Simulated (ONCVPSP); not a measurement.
# Zr: generating and testing an ONCV potential

Task: generate the file, and judge it by its errors in other configurations, its logarithmic derivatives, its ghosts and its cutoff.

Method: ONCVPSP 4.0.1.1 (patched build), PBEsol, scalar-relativistic.

## Step 1: The design

Typed settings, in words:

```json
{
 "element": "zirconium (Zr, Z = 40)",
 "type": "optimised norm-conserving Vanderbilt (ONCV)",
 "frozen core": "[Kr]",
 "valence charge": "4",
 "reference configuration": "4d2 5s2",
 "partial waves": "5s: rc 3.05 bohr, ncon 4, nbas 8, qcut 2 1/bohr, 3 projectors, debl 0.8 Ha; p scattering state at 0.43 Ha: rc 2.85 bohr, ncon 3, nbas 8, qcut 2.3 1/bohr, 2 projectors, debl 2 Ha; 4d: rc 2.40 bohr, ncon 5, nbas 10, qcut 7.3 1/bohr, 1 projector",
 "local potential": "polynomial inside 2.05 bohr (lpopt 3, dvloc0 0 Ha)",
 "core correction": "Teter function, fcfact 4.75, rcfact 1.65"
}
```

The nodes and maxima of the atom's own shells, from an earlier all-electron run, set the scale for the radii.

All-electron outer shells of the reference configuration (PBEsol, scalar-relativistic, ld1.x):

```
shell  level (eV)  outermost node (bohr)  outermost maximum (bohr)
   4p      -32.43                   0.56                      1.17
   5s       -4.46                   1.47                      3.15
   4d       -3.61                   0.58                      1.61
   5p       -1.45                   1.70                      4.10
```

## Step 2: The generation run

File Zr.dat:

```
# ATOM AND REFERENCE CONFIGURATION
# atsym  z   nc   nv     iexc    psfile
  Zr 40.00    8    2  -116133      upf
#
#   n    l    f
    1    0    2.00
    2    0    2.00
    2    1    6.00
    3    0    2.00
    3    1    6.00
    3    2   10.00
    4    0    2.00
    4    1    6.00
    4    2    2.00
    5    0    2.00
#
# PSEUDOPOTENTIAL AND OPTIMIZATION
# lmax
    2
#
#   l,   rc,      ep,       ncon, nbas, qcut
    0    3.05    0.00    4    8    2.00
    1    2.85    0.43    3    8    2.30
    2    2.40    0.00    5   10    7.30
#
# LOCAL POTENTIAL
# lloc, lpopt,  rc(5),   dvloc0
    4    3    2.05    0.00
#
# VANDERBILT-KLEINMAN-BYLANDER PROJECTORs
# l, nproj, debl
    0    3    0.80
    1    2    2.00
    2    1    3.20
#
# MODEL CORE CHARGE
# icmod, fcfact, rcfact
    3    4.75    1.65
#
# LOG DERIVATIVE ANALYSIS
# epsh1, epsh2, depsh
   -2.00    5.00    0.02
#
# OUTPUT GRID
# rlmax, drl
    6.00    0.01
#
# TEST CONFIGURATIONS
# ncnf
    4
# nvcnf
#   n    l    f
    2
    4    2    2.00
    5    0    1.00
#
    2
    4    2    2.00
    5    0    0.00
#
    2
    4    2    1.00
    5    0    0.00
#
    2
    4    2    1.00
    5    0    2.00
#
```

The run is started by

```sh
$ oncvpsp.x < Zr.dat > Zr.out
```

What the program wrote to Zr.out (without the consistency checks and plot data):

```text
ONCVPSP  (Optimized Norm-Conservinng Vanderbilt PSeudopotential)
scalar-relativistic version 4.0.1.1, modified

#   n    l    f        energy (Ha)
    1    0    2.00    -6.5462977E+02
    2    0    2.00    -9.0710411E+01
    2    1    6.00    -8.0908947E+01
    3    0    2.00    -1.4855606E+01
    3    1    6.00    -1.1663394E+01
    3    2   10.00    -6.4200138E+00
    4    0    2.00    -2.0012164E+00
    4    1    6.00    -1.1917520E+00
    4    2    2.00    -1.3272904E-01
    5    0    2.00    -1.6408090E-01

Reference configufation results
  iterations    22
  all-electron total energy (Ha)   -3.59648296D+03

Begin loop to  construct optimized pseudo wave functions
and semi-local pseudopoentials for all angular momenta

   Wellstate for l =  0  n =  6
     eigenvalue =   0.6359
     asymptotic potential =   1.1359
     half-point radius =  4.9217

   Wellstate for l =  0  n =  7
     eigenvalue =   1.4359
     asymptotic potential =   1.9359
     half-point radius =  5.3936

Calculating optimized projector #   1

 for l=   0

    Fraction of norm inside rc  0.337260
    Optimizing pswf for qcut=   2.00 a_B^-1,  ecut=   2.00 Ha
    Residual kinetic energy error=  1.35D-03 Ha

    Energy error per electron        Cutoff
         Ha          eV             Ha
         0.01000     0.27211        1.22
         0.00100     0.02721        2.35
         0.00010     0.00272       10.47
         0.00001     0.00027       17.86

Calculating optimized projector #   2

 for l=   0

    Fraction of norm inside rc  0.304359
    Optimizing pswf for qcut=   2.00 a_B^-1,  ecut=   2.00 Ha
    Residual kinetic energy error=  3.59D-02 Ha

    Energy error per electron        Cutoff
         Ha          eV             Ha
         0.01000     0.27211        2.72
         0.00100     0.02721        5.57
         0.00010     0.00272       16.99
         0.00001     0.00027       26.00

Calculating optimized projector #   3

 for l=   0

    Fraction of norm inside rc  0.178911
    Optimizing pswf for qcut=   2.00 a_B^-1,  ecut=   2.00 Ha
    Residual kinetic energy error=  1.79D-01 Ha

    Energy error per electron        Cutoff
         Ha          eV             Ha
         0.01000     0.27211        5.33
         0.00100     0.02721       23.50
         0.00010     0.00272       32.04
         0.00001     0.00027       35.47

WARNING wellstate: moderately localized bound state found for n= 5 l=  1
WARNING scattering state with energy  0.05000000
WARNING will be used for the first projector

   Wellstate for l =  1  n =  5
     eigenvalue =   0.0500
     asymptotic potential =   0.5500
     half-point radius =  5.2142

   Wellstate for l =  1  n =  7
     eigenvalue =   2.0500
     asymptotic potential =   2.5500
     half-point radius =  4.8731

Calculating optimized projector #   1

 for l=   1

    Fraction of norm inside rc  0.234948
    Optimizing pswf for qcut=   2.30 a_B^-1,  ecut=   2.64 Ha
    Residual kinetic energy error=  2.30D-04 Ha

    Energy error per electron        Cutoff
         Ha          eV             Ha
         0.01000     0.27211        1.08
         0.00100     0.02721        2.12
         0.00010     0.00272       12.22
         0.00001     0.00027       37.99

Calculating optimized projector #   2

 for l=   1

    Fraction of norm inside rc  0.185402
    Optimizing pswf for qcut=   2.30 a_B^-1,  ecut=   2.64 Ha
    Residual kinetic energy error=  7.80D-02 Ha

    Energy error per electron        Cutoff
         Ha          eV             Ha
         0.01000     0.27211        6.41
         0.00100     0.02721       20.99
         0.00010     0.00272       48.19
         0.00001     0.00027      102.60

Calculating optimized projector #   1

 for l=   2

    Fraction of norm inside rc  0.626882
    Optimizing pswf for qcut=   7.30 a_B^-1,  ecut=  26.62 Ha
    Residual kinetic energy error=  4.97D-09 Ha

    Energy error per electron        Cutoff
         Ha          eV             Ha
         0.01000     0.27211       10.44
         0.00100     0.02721       14.30
         0.00010     0.00272       17.66
         0.00001     0.00027       20.41

Construct Vanderbilt / Kleinmman-Bylander projectors

B matrix Hermiticity error, ll=   0
   1   2    3.3194E-05
   1   3   -5.7227E-05
   2   3    4.2119E-05

  Orthonormal projector coefficients  1.5941E+01  2.5146E+00  3.5120E-01

B matrix Hermiticity error, ll=   1
   1   2   -8.3363E-05

  Orthonormal projector coefficients  2.8763E+00  5.6939E-01

Model core correction analysis
  based on d2Exc/dn_idn_j

d2excae - all-electron derivatives

   -1.895245D-02   -1.308965D-02
   -1.308574D-02   -2.550470D-02

d2excps - pseudofunction derivatives with no core correction

   -4.528944D-02   -1.697843D-02
   -1.697993D-02   -2.586405D-02

rms 2nd derivative error    1.345412E-02

rmatch, rhocmatch    2.2122    0.2372

Teter function model core charge with specified parameters

d2excps - pseudofunction derivatives with core correction

   -2.456360D-02   -1.101943D-02
   -1.101795D-02   -2.007496D-02

rms 2nd derivative error    4.169193E-03

Pseudoatom total energy   -2.889969

Diagnostic tests using Vanderbilt-Kleinman-Bylander pseudopotentials
  1 or more projectors used as specified by nproj input data

   l    rcore       rmatch      e in        delta e   norm test  slope test

   0   3.0557796   3.1485597  -0.1640809  -0.0000002   1.0000156   1.0007180
   0   3.0557796   3.1485597   0.6359191   0.0000000   1.0000940   1.0000940
   0   3.0557796   3.1485597   1.4359191   0.0000084   1.0001575   1.0001575

   1   2.8611738   2.9480452   0.0500000  -0.0001850   0.9998952   0.9998952
   1   2.8611738   2.9480452   2.0500000  -0.0003271   1.0008027   1.0008027

   2   2.4054858   2.4785216  -0.1327290  -0.0000002   1.0000002   1.0000028

 Testing for bound ghosts
   n   l    E NL Schr. Eq   E Basis Diag.   E Cutoff

   1   0       -0.164081       -0.162695     37.14

   2   1       -0.053558       -0.038883     36.60

   3   2       -0.132729       -0.131004     76.56

 Testing for highly-localized positive-energy ghosts
       l    <radius>/rc     E Basis Diag.   E Cutoff

       0        0.297163        1.647791     37.14  WARNING - GHOST(+)

       0        0.790756       20.955295     37.14  WARNING - GHOST(+)

       0        0.934495       37.347474     37.14  WARNING - GHOST(+)

       1        0.534390        2.325243     36.60  WARNING - GHOST(+)

Test configuration 0

   n   l     f        eae           eps        diff
   1   0  2.0000 -654.62977303
   2   0  2.0000  -90.71041093
   2   1  6.0000  -80.90894727
   3   0  2.0000  -14.85560601
   3   1  6.0000  -11.66339364
   3   2 10.0000   -6.42001378
   4   0  2.0000   -2.00121644
   4   1  6.0000   -1.19175203
   4   2  2.0000   -0.13272904   -0.13272919   -1.52D-07
   5   0  2.0000   -0.16408090   -0.16408114   -2.37D-07

    Total energies and differences
      AE_ref= -3.59648296D+03  AE_tst= -3.59648296D+03  dif=  0.00D+00
      PS_ref= -2.88996914D+00  PS_tst= -2.88996914D+00  dif= -2.66D-15
      PSP excitation error=  2.66D-15

Test configuration 1

   n   l     f        eae           eps        diff
   1   0  2.0000 -654.87814714
   2   0  2.0000  -90.95640802
   2   1  6.0000  -81.15511000
   3   0  2.0000  -15.10182121
   3   1  6.0000  -11.90958401
   3   2 10.0000   -6.66603153
   4   0  2.0000   -2.24714957
   4   1  6.0000   -1.43780692
   4   2  2.0000   -0.36767050   -0.37110370   -3.43D-03
   5   0  1.0000   -0.36662866   -0.37382735   -7.20D-03

    Total energies and differences
      AE_ref= -3.59648296D+03  AE_tst= -3.59621943D+03  dif=  2.64D-01
      PS_ref= -2.88996914D+00  PS_tst= -2.62364154D+00  dif=  2.66D-01
      PSP excitation error= -2.79D-03

Test configuration 2

   n   l     f        eae           eps        diff
   1   0  2.0000 -655.16951449
   2   0  2.0000  -91.24457876
   2   1  6.0000  -81.44349700
   3   0  2.0000  -15.38993070
   3   1  6.0000  -12.19764923
   3   2 10.0000   -6.95388116
   4   0  2.0000   -2.53305552
   4   1  6.0000   -1.72273532
   4   2  2.0000   -0.63451091   -0.64745761   -1.29D-02

    Total energies and differences
      AE_ref= -3.59648296D+03  AE_tst= -3.59574500D+03  dif=  7.38D-01
      PS_ref= -2.88996914D+00  PS_tst= -2.13341468D+00  dif=  7.57D-01
      PSP excitation error= -1.86D-02

Test configuration 3

   n   l     f        eae           eps        diff
   1   0  2.0000 -655.65252296
   2   0  2.0000  -91.73531040
   2   1  6.0000  -81.93367336
   3   0  2.0000  -15.87492456
   3   1  6.0000  -12.68258816
   3   2 10.0000   -7.43959496
   4   0  2.0000   -2.99510373
   4   1  6.0000   -2.17337177
   4   2  1.0000   -1.03469041   -1.05900209   -2.43D-02

    Total energies and differences
      AE_ref= -3.59648296D+03  AE_tst= -3.59491501D+03  dif=  1.57D+00
      PS_ref= -2.88996914D+00  PS_tst= -1.28495882D+00  dif=  1.61D+00
      PSP excitation error= -3.71D-02

Test configuration 4

   n   l     f        eae           eps        diff
   1   0  2.0000 -654.99844479
   2   0  2.0000  -91.08639927
   2   1  6.0000  -81.28439280
   3   0  2.0000  -15.22838222
   3   1  6.0000  -12.03616940
   3   2 10.0000   -6.79342430
   4   0  2.0000   -2.36169374
   4   1  6.0000   -1.54494073
   4   2  1.0000   -0.44505226   -0.45251543   -7.46D-03
   5   0  2.0000   -0.40738219   -0.40967798   -2.30D-03

    Total energies and differences
      AE_ref= -3.59648296D+03  AE_tst= -3.59620066D+03  dif=  2.82D-01
      PS_ref= -2.88996914D+00  PS_tst= -2.60449308D+00  dif=  2.85D-01
      PSP excitation error= -3.17D-03
```

It took 6.2 s on 1 thread of Neoverse-N1, shared host.

The projector energies used in the p channel were 0.050, 2.050 Ha; the program set a typed value aside.

Partial waves on a coarse radial grid (AE all-electron, PS pseudo):

```
r (bohr)    4d AE   4d PS    5s AE   5s PS
   0.152  -0.1881  0.0042  -0.0690  0.0087
   0.305  -0.2995  0.0319   0.1592  0.0179
   0.458  -0.1708  0.0969   0.0924  0.0285
   0.610   0.0418  0.1973  -0.0896  0.0422
   0.762   0.2481  0.3191  -0.2251  0.0606
   0.915   0.4162  0.4427  -0.2740  0.0850
   1.068   0.5379  0.5481  -0.2470  0.1153
   1.220   0.6167  0.6238  -0.1707  0.1501
   1.372   0.6614  0.6682  -0.0687  0.1884
   1.525   0.6804  0.6859   0.0421  0.2295
   1.678   0.6806  0.6840   0.1497  0.2731
   1.830   0.6679  0.6694   0.2470  0.3190
   1.982   0.6468  0.6472   0.3314  0.3672
   2.135   0.6203  0.6204   0.4026  0.4164
   2.288   0.5910  0.5910   0.4601  0.4634
   2.440   0.5605  0.5605   0.5048  0.5045
   2.592   0.5298  0.5298   0.5382  0.5376
   2.745   0.4992  0.4992   0.5618  0.5616
   2.898   0.4694  0.4694   0.5766  0.5766
   3.050   0.4407  0.4407   0.5838  0.5838
   3.202   0.4132  0.4132   0.5847  0.5846
   3.355   0.3866  0.3866   0.5800  0.5800
   3.508   0.3614  0.3614   0.5709  0.5709
   3.660   0.3375  0.3375   0.5581  0.5581
   3.812   0.3148  0.3148   0.5425  0.5424
   3.965   0.2932  0.2932   0.5243  0.5243
```

Densities times 4π (e/bohr³); a dash where the program caps the true core:

```
r (bohr)  pseudo valence  true core  model core
   0.152        0.008042          –       1.121
   0.458          0.0973          –       1.072
   0.762          0.3634          –      0.9813
   1.068          0.5501          –      0.8578
   1.372          0.5121          –      0.7164
   1.678          0.3853      1.438      0.5694
   1.982          0.2819     0.5241       0.431
   2.288          0.2155     0.1824      0.3085
   2.592          0.1696    0.06311       0.209
   2.898          0.1316    0.02168      0.1325
   3.202         0.09998   0.007534      0.0786
   3.508         0.07419   0.002614     0.04283
   3.812         0.05414  0.0009179     0.02131
```

## Step 3: Transferability, from the output's test configurations

Energies count from the reference configuration 4d2 5s2; the error is all-electron less pseudo.

```tsv
valence configuration	charge	ΔE all-electron (eV)	error AE − PS (meV)
4d2 5s1	+1	7.171	-76
4d2 5s0	+2	20.081	-506
4d1 5s0	+3	42.665	-1010
4d1 5s2	+1	7.682	-86
```

## Step 4: Logarithmic derivatives

Taken from the files of the generation run. The phase is arctan(r·R′/R) of the radial function R, unwrapped, with energies in Ha. A pole is an energy at which the radial function vanishes at the test radius. The pseudo phase is shifted by a multiple of π to meet the all-electron one at the reference energy. Levels narrower than the energy grid can be missing from the poles. The last column is the largest difference on the grid between −0.5 and +0.5 Ha.

| channel | radius (bohr) | reference (Ha) | poles AE | poles PS | window around the reference with phases within 0.05 rad (Ha) | largest difference near zero (rad) |
| --- | --- | --- | --- | --- | --- | --- |
| s | 3.09 | -0.16 | 0.73, 4.02 | 0.73, 1.66, 4.31 | -1.9 to 1.6 | 0.001 |
| p | 2.90 | 0.05 | -1.15, 1.54 | 1.49, 2.32 | -0.7 to 2.2 | 0.025 |
| d | 2.43 | -0.13 | 0.35, 3.99 | 0.35, 4.28 | below 1.3 | 0.002 |

Phases (rad) along the scan:

```
E (Ha)    p AE     p PS    d AE    d PS
 -1.98   1.326   -1.780   1.294   1.295
 -1.62   1.262   -1.808   1.249   1.249
 -1.26   0.244   -1.848   1.174   1.174
 -0.90  -1.834   -1.914   1.016   1.017
 -0.54  -2.010   -2.046   0.488   0.490
 -0.18  -2.405   -2.419  -0.966  -0.966
  0.18  -3.636   -3.643  -1.470  -1.469
  0.54  -4.345   -4.363  -1.660  -1.657
  0.90  -4.556   -4.572  -1.822  -1.811
  1.26  -4.658   -4.670  -2.095  -2.054
  1.62  -4.728   -4.734  -2.951  -2.753
  1.98  -4.792   -4.793  -4.058  -3.926
  2.34  -4.877   -7.912  -4.395  -4.340
  2.70  -5.046   -8.055  -4.528  -4.495
  3.06  -5.802   -8.228  -4.602  -4.577
  3.42  -7.326   -8.919  -4.652  -4.630
  3.78  -7.621  -10.414  -4.692  -4.669
  4.14  -7.721  -10.754  -4.726  -4.701
  4.50  -7.774  -10.868  -4.761  -4.731
  4.86  -7.809  -10.930  -4.800  -4.760
```

## Step 5: Plane-wave cutoff and ghosts

From the same output: the cutoffs (Ha) at which the residual kinetic energy of the hardest occupied pseudo-wave falls to 1 and 0.1 mHa per electron are 14 Ha and 18 Ha.

The program's own ghost test: no bound ghost flagged; GHOST(+) flagged for s at 44.8 eV, s at 570.2 eV, s at 1016.3 eV, p at 63.3 eV.

Cutoff (Ha) at which the first wave of each channel reaches a given error (Ha per electron):

```
  error     s     p     d
1.0e-02   1.2   1.1  10.4
3.2e-03   1.6   1.6  12.5
1.0e-03   2.3   2.1  14.3
3.2e-04   4.5   2.8  16.0
1.0e-04  10.5  12.2  17.7
3.2e-05  15.9  26.9  19.0
1.0e-05  17.9  38.0  20.4
```

## Step 6: Results

```
                                                quantity                                                                          value
  cutoffs for 1 and 0.1 mHa per electron, occupied waves                                                                14 Ha and 18 Ha
                                            bound ghosts                                                                     none found
                                          GHOST(+) flags  s at 45 eV, s at 570 eV, p at 63 eV (1 near or above the test basis's cutoff)
                            largest test error (AE − PS)                                                         -1010 meV, for 4d1 5s0
largest phase difference near zero energy, channels read                                                                      0.025 rad
 rms error of d²Exc/dn², without and with the model core                                                             13.45 and 4.17 mHa
                 projector energies reset by the program                                                             p: 0.050, 2.050 Ha
```

**Reading.** By total energies transferability is poor: the largest error is 1010 meV on 42.7 eV, for 4d1 5s0. By its cutoff, 14 Ha for the looser tolerance, it is soft on the atom at that tolerance. At the looser tolerance the 4d wave is the slowest; 5s needs 2 Ha. It is free of bound ghosts as far as tested. Near zero energy the phases of the channels with partial waves agree within 0.025 rad. The program also flags highly localised states, GHOST(+) (s, p).
